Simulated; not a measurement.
# IrF: one candidate structure, part 2 of 4

Where does IrF go from the start given, rock salt type (Fm-3m, No. 225)?

DFT PBE, scalar-relativistic, plane waves, PAW. Earlier steps stand in the parts before.

### Step 3. Coarse relaxation


Contents of input.yaml:

```yaml
crystal:
  lattice:
    - [0.0, 2.3020186451, 2.3020186451]
    - [2.3020186451, 0.0, 2.3020186451]
    - [2.3020186451, 2.3020186451, 0.0]
  atoms:
    - { symbol: Ir, position: [0.0, 0.0, 0.0] }
    - { symbol: F, position: [0.5, 0.5, 0.5] }
basis:
  ecutwfc: 420
kpoints:
  mp_grid: { grid: [6, 6, 6] }
hamiltonian:
  xc: pbe
scf:
  occupations: { method: gaussian, width: 0.1 }
  lower_state_search: "off"
output:
  forces: true
  stress: true
  eigenvalues: true
relax:
  adjacent_minimum: "off"
  f_tol: 0.04
  max_steps: 70
  cell: { stress_tol: 0.4 }
```

Launch:

```sh
dft run input.yaml --threads 1 --pin off --max-ram 2560MiB --backend cpu --events-out ev --progress --plain --runs-dir out
```

The program printed:

```text
Warning: RAYON_NUM_THREADS=1 ignored (pool sized by the plan → 1); use --threads N
Engine: dft, x86_64-unknown-linux-gnu
Pseudopotentials: kind: paw
Pseudopotential: Ir, paw, valence charge 17, recommended cutoff 420 eV (normal), Ir.paw
Pseudopotential: F, paw, valence charge 7, recommended cutoff 420 eV (normal), F.paw
Functional definition: PBE
  parameter kappa = 0.804
  parameter beta = 0.06672455060314922
  exchange = pbe_x(kappa = kappa, mu = beta*pi^2/3)
  correlation = pbe_c(beta = beta)
Crystal: 2 atoms, lattice volume = 24.398 Å³
Basis set: ecut = 420 eV, 531 PW (Γ), exchange–correlation on 48×48×48 points (8 copies of the dense FFT grid, shifted against one another)
Bands: 16, of which v1, the nominal top of the filled ones, is band 12 counted from 1 (11 counted from 0)
Symmetry: 48 space group operations
Space group: Fm-3m (ITA 225), of the structure as read, at distance tolerance 2.9e-5 Å
k-points: 16 of 216
Non-local potential: Ir, projectors of the file, l = 0: 3, l = 1: 2, l = 2: 2, l = 3: 1
Non-local potential: F, projectors of the file, l = 0: 2, l = 1: 2, l = 2: 1
PAW form: soft (Blöchl's): semilocal exchange-correlation on the pseudo side does not see the compensation charge
PAW one-centre angular grid: Ir, 590 points (default); XC on 64 Gauss nodes
PAW one-centre angular grid: F, 110 points (default); XC on 64 Gauss nodes
Initial density: superposition of atomic densities (neutral atoms: chi_scale 0, normalization atom), corrected by the library's trained network
Initial wavefunctions: pseudopotential atomic-orbital guess
Functional: x = pbe(κ = 0.804, μ = 0.2195149727645171), c = pbe(β = 0.06672455060314922)
SCF iter   1: F=—  HF=-12738.274084 eV  |F-HF|=—  |Δ(HF+E_count)|=         —  Δρ=1.59e-2  dr2=1.34e-2  ethr=1.77e-3  ⟨swp⟩=4.8  Hψ=1131  notcnv=0
preconditioner: auto → none  [insulator: Δε(μ)=0.099 eV  Ē_g=12.714 eV  σ=0.100 eV  W_gap=0.51  n_scr=8 (ndim 8)  ℏωp=30.1 eV  f_vac=0.000  D(μ)=2.78/eV (n_scr^D=50)  ε∞_Penn≈6.6]
SCF iter   2: F=—  HF=-12738.272854 eV  |F-HF|=—  |Δ(HF+E_count)|=   1.23e-3  Δρ=6.89e-3  dr2=2.52e-3  ethr=5.60e-5  ⟨swp⟩=1.0  Hψ=384  notcnv=0
SCF iter   3: F=—  HF=-12738.272616 eV  |F-HF|=—  |Δ(HF+E_count)|=   2.38e-4  Δρ=1.37e-4  dr2=2.01e-6  ethr=1.05e-5  ⟨swp⟩=1.0  Hψ=255  notcnv=0
SCF iter   4: F=—  HF=-12738.272619 eV  |F-HF|=—  |Δ(HF+E_count)|=   3.56e-6  Δρ=4.27e-5  dr2=2.28e-7  ethr=8.36e-9  ⟨swp⟩=2.0  Hψ=450  notcnv=0
iter 5 did not close the SCF: its close was put off for the readings that it lacked (scf_convergence_deferred on its scf_iter line)
SCF iter   5: F=-12738.272619 eV  HF=-12738.272619 eV  |F-HF|=6.40e-10  |Δ(HF+E_count)|=   4.13e-8  Δρ=8.61e-6  dr2=8.50e-9  ethr=9.49e-10  ⟨swp⟩=2.0  Hψ=406  notcnv=0
SCF iter   6: F=-12738.272619 eV  HF=-12738.272619 eV  |F-HF|=1.46e-11  |Δ(HF+E_count)|=   2.33e-9  Δρ=1.29e-6  dr2=1.32e-10  ethr=3.54e-11  ⟨swp⟩=2.2  Hψ=766  notcnv=0
SCF 1 converged in 6 iterations: F = -12738.272619 eV  dr2 = 1.32e-10
relax step   1: F+E_penalty+E_count = -12738.27261921 eV  Δ(F+E_penalty+E_count) = +0.000e0 eV  max|allowed force component| = 1.874e-29 eV/Å  Δτ_max = 0.0000 Å  P = +19.524 GPa  Ω = 24.398 Å³  (6 SCF iters, dr2 threshold 1.00e-7 eV, accepted)
Crystal: 2 atoms, lattice volume = 27.713 Å³
Basis set: ecut = 420 eV, 537 PW (Γ), exchange–correlation on 48×48×48 points (8 copies of the dense FFT grid, shifted against one another)
Initial density: handed on by an earlier stage of this run
Initial wavefunctions: those handed on with the density
iter 1 solved again at ethr=1.57e-3 eV; its pass at ethr=3.10e-3 eV (dr2=3.78e-1 eV) is discarded
SCF iter   1: F=—  HF=-12738.485195 eV  |F-HF|=—  |Δ(HF+E_count)|=         —  Δρ=3.19e-2  dr2=3.77e-1  ethr=1.57e-3  ⟨swp⟩=1.0  Hψ=1533  notcnv=0
preconditioner: auto → Kerker (q_TF=auto, 2.664 Å⁻¹)  [metal: Δε(μ)=0.069 eV  Ē_g=11.797 eV  σ=0.100 eV  W_gap=0.37  n_scr=14 (ndim 8)  ℏωp=28.2 eV  f_vac=0.000  D(μ)=4.01/eV (n_scr^D=58)]
SCF iter   2: F=—  HF=-12738.434220 eV  |F-HF|=—  |Δ(HF+E_count)|=   5.10e-2  Δρ=1.61e-2  dr2=1.16e-1  ethr=1.57e-3  ⟨swp⟩=1.8  Hψ=289  notcnv=0
SCF iter   3: F=—  HF=-12738.408724 eV  |F-HF|=—  |Δ(HF+E_count)|=   2.55e-2  Δρ=3.40e-3  dr2=4.10e-3  ethr=4.83e-4  ⟨swp⟩=1.0  Hψ=384  notcnv=0
SCF iter   4: F=—  HF=-12738.408089 eV  |F-HF|=—  |Δ(HF+E_count)|=   6.35e-4  Δρ=6.95e-4  dr2=6.90e-5  ethr=1.71e-5  ⟨swp⟩=1.6  Hψ=319  notcnv=0
SCF iter   5: F=—  HF=-12738.408129 eV  |F-HF|=—  |Δ(HF+E_count)|=   4.01e-5  Δρ=1.15e-4  dr2=2.78e-6  ethr=2.87e-7  ⟨swp⟩=2.2  Hψ=383  notcnv=0
SCF iter   6: F=-12738.408131 eV  HF=-12738.408131 eV  |F-HF|=7.93e-8  |Δ(HF+E_count)|=   1.46e-6  Δρ=2.70e-5  dr2=1.99e-7  ethr=8.33e-10  ⟨swp⟩=5.2  Hψ=1167  notcnv=0
SCF 2 converged in 6 iterations: F = -12738.408131 eV  dr2 = 1.99e-7
relax step   2: F+E_penalty+E_count = -12738.40813081 eV  Δ(F+E_penalty+E_count) = -1.355e-1 eV  max|allowed force component| = 9.466e-29 eV/Å  Δτ_max = 0.0000 Å  P = -3.099 GPa  Ω = 27.713 Å³  energy of the carried Pulay correction = -9.721e-3 eV  (6 SCF iters, dr2 threshold 2.00e-7 eV, accepted)
Crystal: 2 atoms, lattice volume = 27.207 Å³
iter 1 solved again at ethr=3.11e-5 eV; its pass at ethr=3.10e-3 eV (dr2=7.46e-3 eV) is discarded
SCF iter   1: F=—  HF=-12738.416788 eV  |F-HF|=—  |Δ(HF+E_count)|=         —  Δρ=4.56e-3  dr2=7.37e-3  ethr=3.11e-5  ⟨swp⟩=1.0  Hψ=1470  notcnv=0
preconditioner: auto → Kerker (q_TF=auto, 2.672 Å⁻¹)  [metal: Δε(μ)=0.083 eV  Ē_g=11.749 eV  σ=0.100 eV  W_gap=0.44  n_scr=14 (ndim 8)  ℏωp=28.5 eV  f_vac=0.000  D(μ)=3.18/eV (n_scr^D=58)]
SCF iter   2: F=—  HF=-12738.415779 eV  |F-HF|=—  |Δ(HF+E_count)|=   1.01e-3  Δρ=2.33e-3  dr2=2.28e-3  ethr=3.07e-5  ⟨swp⟩=1.0  Hψ=256  notcnv=0
SCF iter   3: F=—  HF=-12738.415271 eV  |F-HF|=—  |Δ(HF+E_count)|=   5.08e-4  Δρ=4.60e-4  dr2=6.80e-5  ethr=9.49e-6  ⟨swp⟩=1.0  Hψ=256  notcnv=0
SCF iter   4: F=—  HF=-12738.415261 eV  |F-HF|=—  |Δ(HF+E_count)|=   9.81e-6  Δρ=1.03e-4  dr2=1.53e-6  ethr=2.83e-7  ⟨swp⟩=2.0  Hψ=332  notcnv=0
iter 5 did not close the SCF: its close was put off for the readings that it lacked (scf_convergence_deferred on its scf_iter line)
SCF iter   5: F=-12738.415262 eV  HF=-12738.415262 eV  |F-HF|=2.75e-8  |Δ(HF+E_count)|=   6.24e-7  Δρ=1.55e-5  dr2=5.11e-8  ethr=6.37e-9  ⟨swp⟩=2.2  Hψ=386  notcnv=0
SCF iter   6: F=-12738.415262 eV  HF=-12738.415262 eV  |F-HF|=1.02e-9  |Δ(HF+E_count)|=   3.00e-8  Δρ=4.19e-6  dr2=5.13e-9  ethr=2.13e-10  ⟨swp⟩=2.0  Hψ=828  notcnv=0
SCF 3 converged in 6 iterations: F = -12738.415262 eV  dr2 = 5.13e-9
relax step   3: F+E_penalty+E_count = -12738.41526161 eV  Δ(F+E_penalty+E_count) = -7.131e-3 eV  max|allowed force component| = 1.446e-29 eV/Å  Δτ_max = 0.0000 Å  P = -0.486 GPa  Ω = 27.207 Å³  energy of the carried Pulay correction = -8.317e-3 eV  (6 SCF iters, dr2 threshold 2.00e-7 eV, accepted)
Crystal: 2 atoms, lattice volume = 27.115 Å³
iter 1 solved again at ethr=1.10e-6 eV; its pass at ethr=3.10e-3 eV (dr2=2.65e-4 eV) is discarded
SCF iter   1: F=—  HF=-12738.415705 eV  |F-HF|=—  |Δ(HF+E_count)|=         —  Δρ=8.33e-4  dr2=2.47e-4  ethr=1.10e-6  ⟨swp⟩=1.0  Hψ=1203  notcnv=0
preconditioner: auto → Kerker (q_TF=auto, 2.673 Å⁻¹)  [metal: Δε(μ)=0.086 eV  Ē_g=11.797 eV  σ=0.100 eV  W_gap=0.45  n_scr=14 (ndim 8)  ℏωp=28.5 eV  f_vac=0.000  D(μ)=3.16/eV (n_scr^D=58)]
SCF iter   2: F=—  HF=-12738.415672 eV  |F-HF|=—  |Δ(HF+E_count)|=   3.24e-5  Δρ=4.25e-4  dr2=7.57e-5  ethr=1.03e-6  ⟨swp⟩=1.0  Hψ=256  notcnv=0
SCF iter   3: F=—  HF=-12738.415656 eV  |F-HF|=—  |Δ(HF+E_count)|=   1.59e-5  Δρ=8.52e-5  dr2=2.29e-6  ethr=3.15e-7  ⟨swp⟩=1.0  Hψ=256  notcnv=0
iter 4 did not close the SCF: its close was put off for the readings that it lacked (scf_convergence_deferred on its scf_iter line)
SCF iter   4: F=-12738.415656 eV  HF=-12738.415656 eV  |F-HF|=1.06e-8  |Δ(HF+E_count)|=   3.31e-7  Δρ=1.81e-5  dr2=5.08e-8  ethr=9.55e-9  ⟨swp⟩=2.2  Hψ=364  notcnv=0
iter 5 did not close the SCF: its close was put off for the readings that it lacked (scf_convergence_deferred on its scf_iter line)
SCF iter   5: F=-12738.415656 eV  HF=-12738.415656 eV  |F-HF|=5.64e-10  |Δ(HF+E_count)|=   1.84e-8  Δρ=2.87e-6  dr2=1.34e-9  ethr=2.12e-10  ⟨swp⟩=2.8  Hψ=429  notcnv=0
SCF iter   6: F=-12738.415656 eV  HF=-12738.415656 eV  |F-HF|=7.64e-11  |Δ(HF+E_count)|=  6.75e-10  Δρ=9.65e-7  dr2=2.97e-10  ethr=5.59e-12  ⟨swp⟩=1.1  Hψ=733  notcnv=0
SCF 4 converged in 6 iterations: F = -12738.415656 eV  dr2 = 2.97e-10
relax step   4: F+E_penalty+E_count = -12738.41565601 eV  Δ(F+E_penalty+E_count) = -3.944e-4 eV  max|allowed force component| = 9.664e-30 eV/Å  Δτ_max = 0.0000 Å  P = +0.015 GPa  Ω = 27.115 Å³  energy of the carried Pulay correction = -8.058e-3 eV  (6 SCF iters, dr2 threshold 2.00e-7 eV, accepted)
Initial wavefunctions: pseudopotential atomic-orbital guess (no wavefunctions were taken with the density)
iter 1 solved again at ethr=4.87e-7 eV; its pass at ethr=3.10e-3 eV (dr2=1.17e-4 eV) is discarded
SCF iter   1: F=—  HF=-12738.431254 eV  |F-HF|=—  |Δ(HF+E_count)|=         —  Δρ=1.54e-3  dr2=1.01e-4  ethr=4.87e-7  ⟨swp⟩=2.0  Hψ=1686  notcnv=0
preconditioner: auto → Kerker (q_TF=auto, 2.673 Å⁻¹)  [metal: Δε(μ)=0.086 eV  Ē_g=11.802 eV  σ=0.100 eV  W_gap=0.45  n_scr=14 (ndim 8)  ℏωp=28.5 eV  f_vac=0.000  D(μ)=3.16/eV (n_scr^D=58)]
SCF iter   2: F=—  HF=-12738.431484 eV  |F-HF|=—  |Δ(HF+E_count)|=   2.30e-4  Δρ=6.83e-4  dr2=1.41e-5  ethr=4.21e-7  ⟨swp⟩=2.0  Hψ=320  notcnv=0
SCF iter   3: F=—  HF=-12738.431570 eV  |F-HF|=—  |Δ(HF+E_count)|=   8.60e-5  Δρ=1.30e-4  dr2=1.34e-6  ethr=5.86e-8  ⟨swp⟩=2.0  Hψ=320  notcnv=0
SCF iter   4: F=—  HF=-12738.431574 eV  |F-HF|=—  |Δ(HF+E_count)|=   4.27e-6  Δρ=5.54e-6  dr2=8.72e-9  ethr=5.59e-9  ⟨swp⟩=2.0  Hψ=293  notcnv=0
iter 5 did not close the SCF: its close was put off for the readings that it lacked (scf_convergence_deferred on its scf_iter line)
SCF iter   5: F=-12738.431574 eV  HF=-12738.431574 eV  |F-HF|=3.38e-10  |Δ(HF+E_count)|=   2.63e-9  Δρ=1.60e-6  dr2=7.79e-10  ethr=3.63e-11  ⟨swp⟩=2.0  Hψ=366  notcnv=0
SCF iter   6: F=-12738.431574 eV  HF=-12738.431574 eV  |F-HF|=1.27e-11  |Δ(HF+E_count)|=  6.00e-11  Δρ=3.02e-7  dr2=2.12e-11  ethr=3.25e-12  ⟨swp⟩=2.2  Hψ=783  notcnv=0
SCF 5 converged in 6 iterations: F = -12738.431574 eV  dr2 = 2.12e-11
relax step   5: F+E_penalty+E_count = -12738.43157388 eV  Δ(F+E_penalty+E_count) = -1.592e-2 eV  max|allowed force component| = 1.164e-29 eV/Å  Δτ_max = 0.0000 Å  P = +1.065 GPa  Ω = 27.115 Å³  stress off target by 1.07e0 GPa  SCF on the basis re-selected at this cell (its energy is not comparable with the rows above)  (6 SCF iters)
basis re-selected at this cell: Δ(F+E_penalty+E_count) = -1.592e-2 eV, ΔP = +1.050 GPa vs the last step (what re-selecting the basis moved, of the pressure what is left beyond the Pulay correction that the steps carried, after the strain that the cell walked since its last selection, with what the two solves' SCF thresholds leave and, on support functions, any second-order correction that the steps lacked; it is no measure of the basis error at this ecutwfc). This SCF's stress stands 1.07e0 GPa from its target on what of the cell is left free (relax.cell.stress_tol is 4.00e-1 GPa) and its largest allowed force component is 1.16e-29 eV/Å (relax.f_tol is 4.00e-2 eV/Å): not within both, so this SCF does not close the relaxation
Crystal: 2 atoms, lattice volume = 27.311 Å³
iter 1 solved again at ethr=4.90e-6 eV; its pass at ethr=3.10e-3 eV (dr2=1.18e-3 eV) is discarded
SCF iter   1: F=—  HF=-12738.431944 eV  |F-HF|=—  |Δ(HF+E_count)|=         —  Δρ=1.80e-3  dr2=1.15e-3  ethr=4.90e-6  ⟨swp⟩=1.0  Hψ=1271  notcnv=0
preconditioner: auto → Kerker (q_TF=auto, 2.670 Å⁻¹)  [metal: Δε(μ)=0.085 eV  Ē_g=11.751 eV  σ=0.100 eV  W_gap=0.45  n_scr=14 (ndim 8)  ℏωp=28.4 eV  f_vac=0.000  D(μ)=3.20/eV (n_scr^D=58)]
SCF iter   2: F=—  HF=-12738.431785 eV  |F-HF|=—  |Δ(HF+E_count)|=   1.59e-4  Δρ=9.04e-4  dr2=3.46e-4  ethr=4.79e-6  ⟨swp⟩=1.0  Hψ=256  notcnv=0
SCF iter   3: F=—  HF=-12738.431709 eV  |F-HF|=—  |Δ(HF+E_count)|=   7.67e-5  Δρ=1.86e-4  dr2=1.13e-5  ethr=1.44e-6  ⟨swp⟩=1.0  Hψ=256  notcnv=0
SCF iter   4: F=—  HF=-12738.431704 eV  |F-HF|=—  |Δ(HF+E_count)|=   4.92e-6  Δρ=3.89e-5  dr2=2.34e-7  ethr=4.71e-8  ⟨swp⟩=2.3  Hψ=366  notcnv=0
iter 5 did not close the SCF: its close was put off for the readings that it lacked (scf_convergence_deferred on its scf_iter line)
SCF iter   5: F=-12738.431704 eV  HF=-12738.431704 eV  |F-HF|=2.53e-9  |Δ(HF+E_count)|=   8.93e-8  Δρ=6.08e-6  dr2=6.18e-9  ethr=9.76e-10  ⟨swp⟩=2.8  Hψ=425  notcnv=0
SCF iter   6: F=-12738.431704 eV  HF=-12738.431704 eV  |F-HF|=3.02e-10  |Δ(HF+E_count)|=   3.41e-9  Δρ=2.03e-6  dr2=1.37e-9  ethr=2.58e-11  ⟨swp⟩=1.7  Hψ=758  notcnv=0
SCF 6 converged in 6 iterations: F = -12738.431704 eV  dr2 = 1.37e-9
relax step   6: F+E_penalty+E_count = -12738.43170382 eV  Δ(F+E_penalty+E_count) = -1.299e-4 eV  max|allowed force component| = 1.367e-29 eV/Å  Δτ_max = 0.0000 Å  P = +0.111 GPa  Ω = 27.311 Å³  energy of the carried Pulay correction = -5.842e-4 eV  (6 SCF iters, dr2 threshold 2.00e-7 eV, accepted)
iter 1 solved again at ethr=9.29e-9 eV; its pass at ethr=3.10e-3 eV (dr2=2.23e-6 eV) is discarded
SCF iter   1: F=—  HF=-12738.432302 eV  |F-HF|=—  |Δ(HF+E_count)|=         —  Δρ=6.87e-5  dr2=2.01e-7  ethr=9.29e-9  ⟨swp⟩=3.0  Hψ=1833  notcnv=0
preconditioner: auto → Kerker (q_TF=auto, 2.670 Å⁻¹)  [metal: Δε(μ)=0.085 eV  Ē_g=11.741 eV  σ=0.100 eV  W_gap=0.45  n_scr=14 (ndim 8)  ℏωp=28.4 eV  f_vac=0.000  D(μ)=3.19/eV (n_scr^D=58)]
SCF iter   2: F=—  HF=-12738.432300 eV  |F-HF|=—  |Δ(HF+E_count)|=   1.65e-6  Δρ=3.12e-5  dr2=3.31e-8  ethr=8.37e-10  ⟨swp⟩=2.0  Hψ=320  notcnv=0
SCF iter   3: F=—  HF=-12738.432300 eV  |F-HF|=—  |Δ(HF+E_count)|=   3.41e-8  Δρ=5.76e-6  dr2=3.38e-9  ethr=1.38e-10  ⟨swp⟩=2.0  Hψ=321  notcnv=0
iter 4 did not close the SCF: its close was put off for the readings that it lacked (scf_convergence_deferred on its scf_iter line)
SCF iter   4: F=-12738.432300 eV  HF=-12738.432300 eV  |F-HF|=7.28e-12  |Δ(HF+E_count)|=   1.22e-9  Δρ=3.15e-7  dr2=2.18e-11  ethr=1.41e-11  ⟨swp⟩=1.7  Hψ=280  notcnv=0
iter 5 did not close the SCF: its close was put off for the readings that it lacked (scf_convergence_deferred on its scf_iter line)
SCF iter   5: F=-12738.432300 eV  HF=-12738.432300 eV  |F-HF|=1.82e-12  |Δ(HF+E_count)|=  1.82e-12  Δρ=8.29e-8  dr2=2.35e-12  ethr=1.00e-12  ⟨swp⟩=1.0  Hψ=256  notcnv=0
iter 6 did not close the SCF: its close was put off for the readings that it lacked (scf_convergence_deferred on its scf_iter line)
SCF iter   6: F=-12738.432300 eV  HF=-12738.432300 eV  |F-HF|=3.64e-12  |Δ(HF+E_count)|=  3.64e-12  Δρ=1.20e-8  dr2=2.49e-14  ethr=1.00e-12  ⟨swp⟩=1.0  Hψ=256  notcnv=0
iter 7 did not close the SCF: its close was put off for the readings that it lacked (scf_convergence_deferred on its scf_iter line)
SCF iter   7: F=-12738.432300 eV  HF=-12738.432300 eV  |F-HF|=0.00e0  |Δ(HF+E_count)|=  3.64e-12  Δρ=1.99e-9  dr2=6.23e-16  ethr=1.00e-12  ⟨swp⟩=1.0  Hψ=256  notcnv=0
SCF iter   8: F=-12738.432300 eV  HF=-12738.432300 eV  |F-HF|=1.82e-12  |Δ(HF+E_count)|=  1.82e-12  Δρ=4.74e-10  dr2=5.11e-17  ethr=1.00e-12  ⟨swp⟩=1.0  Hψ=576  notcnv=0
SCF 7 converged in 8 iterations: F = -12738.432300 eV  dr2 = 5.11e-17
relax step   7: F+E_penalty+E_count = -12738.43230050 eV  Δ(F+E_penalty+E_count) = -5.967e-4 eV  max|allowed force component| = 1.177e-29 eV/Å  Δτ_max = 0.0000 Å  P = +0.119 GPa  Ω = 27.311 Å³  stress off target by 1.19e-1 GPa  SCF on the basis re-selected at this cell (its energy is not comparable with the rows above)  (8 SCF iters)
basis re-selected at this cell: Δ(F+E_penalty+E_count) = -5.967e-4 eV, ΔP = +0.008 GPa vs the last step (what re-selecting the basis moved, of the pressure what is left beyond the Pulay correction that the steps carried, after the strain that the cell walked since its last selection, with what the two solves' SCF thresholds leave and, on support functions, any second-order correction that the steps lacked; it is no measure of the basis error at this ecutwfc). This SCF's stress stands 1.19e-1 GPa from its target on what of the cell is left free (relax.cell.stress_tol is 4.00e-1 GPa) and its largest allowed force component is 1.18e-29 eV/Å (relax.f_tol is 4.00e-2 eV/Å): within both
SCF converged after 8 iterations
Free energy (F): -12738.432300 eV
Harris-Foulkes:  -12738.432300 eV  (|F-HF|=1.82e-12)
Internal energy: -12738.416331 eV  (E = F + TS)
E sigma→0 (E₀):  -12738.424316 eV
Entropy (-TS):   -0.015970 eV (-7.985 meV/atom)
Fermi energy:    14.199635 eV
--- Per-component energies (eV) ---
  E_band       = -231.461008
  E_kinetic    = 830.120818
  E_local      = -1933.945969  (includes V_loc(G=0)·N_el)
  E_nonlocal   = 148.389578
  E_hartree    = 709.752161
  E_xc         = -343.952244
  E_vxc        = -397.124867  (∫ρ·V_xc dr)
  E_paw        = -9424.158915  (= ΣΔE_a)
  E_vpaw       = -298.406855  (= ΣTr[D̂ρ^β])
  E_aug_tail   = 0.001966  (compensation charges beyond the density's cutoff)
  E_ewald      = -2724.623725
  E_smearing   = -0.015970  (= −TS)
  E_closure    = 0.000000  (closes the sum)
  Σ components = -12738.432300   (vs F -12738.432300, Δ=0.00e0)
--- Forces (eV/Å), atoms counted from 1 ---
  atom   1  Ir    -0.00000000     0.00000000    -0.00000000
  atom   2  F      0.00000000    -0.00000000    -0.00000000
  max |Σ_I F_I| component: 2.27e-29 eV/Å
--- Stress (GPa, compression-positive) ---
        0.119049      -0.000000      -0.000000
       -0.000000       0.119049      -0.000000
       -0.000000      -0.000000       0.119049
  P = ⅓ Tr σ = 0.1190 GPa (1.190 kbar)
--- Band table (eV; the first three rows and the last of 16) ---
  k-point 0: bands = ["-76.9993", "-33.9030", "-33.9030", "-33.9030", "-10.9600", "8.0699", "8.0699", "8.0699", "10.8128", "12.3730", "12.3730", "12.3730", "13.1040", "13.1040", "26.8157", "33.6662"]
  k-point 1: bands = ["-76.9988", "-33.9206", "-33.9054", "-33.9054", "-10.8906", "7.1882", "7.7319", "7.7319", "12.1141", "12.4979", "12.6705", "12.6705", "13.6257", "13.6257", "26.5880", "29.6579"]
  k-point 2: bands = ["-76.9976", "-33.9555", "-33.9102", "-33.9102", "-10.7507", "6.1001", "7.1834", "7.1834", "12.8487", "13.3066", "13.3066", "14.6220", "14.6220", "14.6403", "22.3341", "27.6613"]
  k-point 15: bands = ["-76.9963", "-33.9566", "-33.9383", "-33.9298", "-10.7301", "6.9443", "7.0288", "7.3259", "11.9175", "13.2391", "13.5500", "14.3982", "14.5264", "18.0716", "20.7620", "23.5017"]
--- Relaxed structure (5 steps of the walk, 5 accepted, 2 SCFs on fresh bases) ---
  F+E_penalty+E_count = -12738.43230050 eV   max|allowed force component| = 1.177e-29 eV/Å   (the final SCF, on the basis selected at the relaxed cell)
  cell:  # Å, volume = 27.3105 Å³
    - [-1.3884888789640483e-33, 2.3901953551931756, 2.3901953551931756]
    - [2.3901953551931756, -1.8823020826208433e-33, 2.3901953551931756]
    - [2.3901953551931756, 2.3901953551931756, -2.149809114347862e-33]
  atoms:
    - { symbol: Ir, position: [3.3987954075607085e-35, -3.834538408527626e-35, -3.834538408533333e-35] }
    - { symbol: F, position: [0.5, 0.5, 0.5] }
```

Wall time 4.5 s (1 thread of Intel Xeon 6975P-C (Granite Rapids), shared host); peak memory 0.31 GiB.

The steps of the relaxation:

| step | energy from step 1 (eV/cell) | largest force component (eV/Å) | pressure (GPa) | volume (Å³) |
| --- | --- | --- | --- | --- |
| 1 | 0.0000 | 0.0000 | 19.52 | 24.40 |
| 2 | -0.1355 | 0.0000 | -3.10 | 27.71 |
| 3 | -0.1426 | 0.0000 | -0.49 | 27.21 |
| 4 | -0.1430 | 0.0000 | 0.02 | 27.11 |
| 5 | -0.1590 | 0.0000 | 1.07 | 27.11 |
| 6 | -0.1591 | 0.0000 | 0.11 | 27.31 |
| 7 | -0.1597 | 0.0000 | 0.12 | 27.31 |

Step 1 is the start. Steps 5, 7 each repeat the geometry before them on a plane-wave basis chosen anew, so the energy can jump there without any move.

Lengths and angles in the start's conventional setting:

|  | before | after | change |
| --- | --- | --- | --- |
| a (Å) | 4.604 | 4.780 | +3.8 % |
| b (Å) | 4.604 | 4.780 | +3.8 % |
| c (Å) | 4.604 | 4.780 | +3.8 % |
| volume (Å³/atom) | 12.20 | 13.66 | +11.9 % |
| shortest distance (Å) | 2.302 | 2.390 | +3.8 % |
| space group (0.01 Å) | Fm-3m | Fm-3m | same |

Forces and stress were held to the start's 48 operations: a distortion of lower symmetry was not tested.

[end of part 2 of 4]
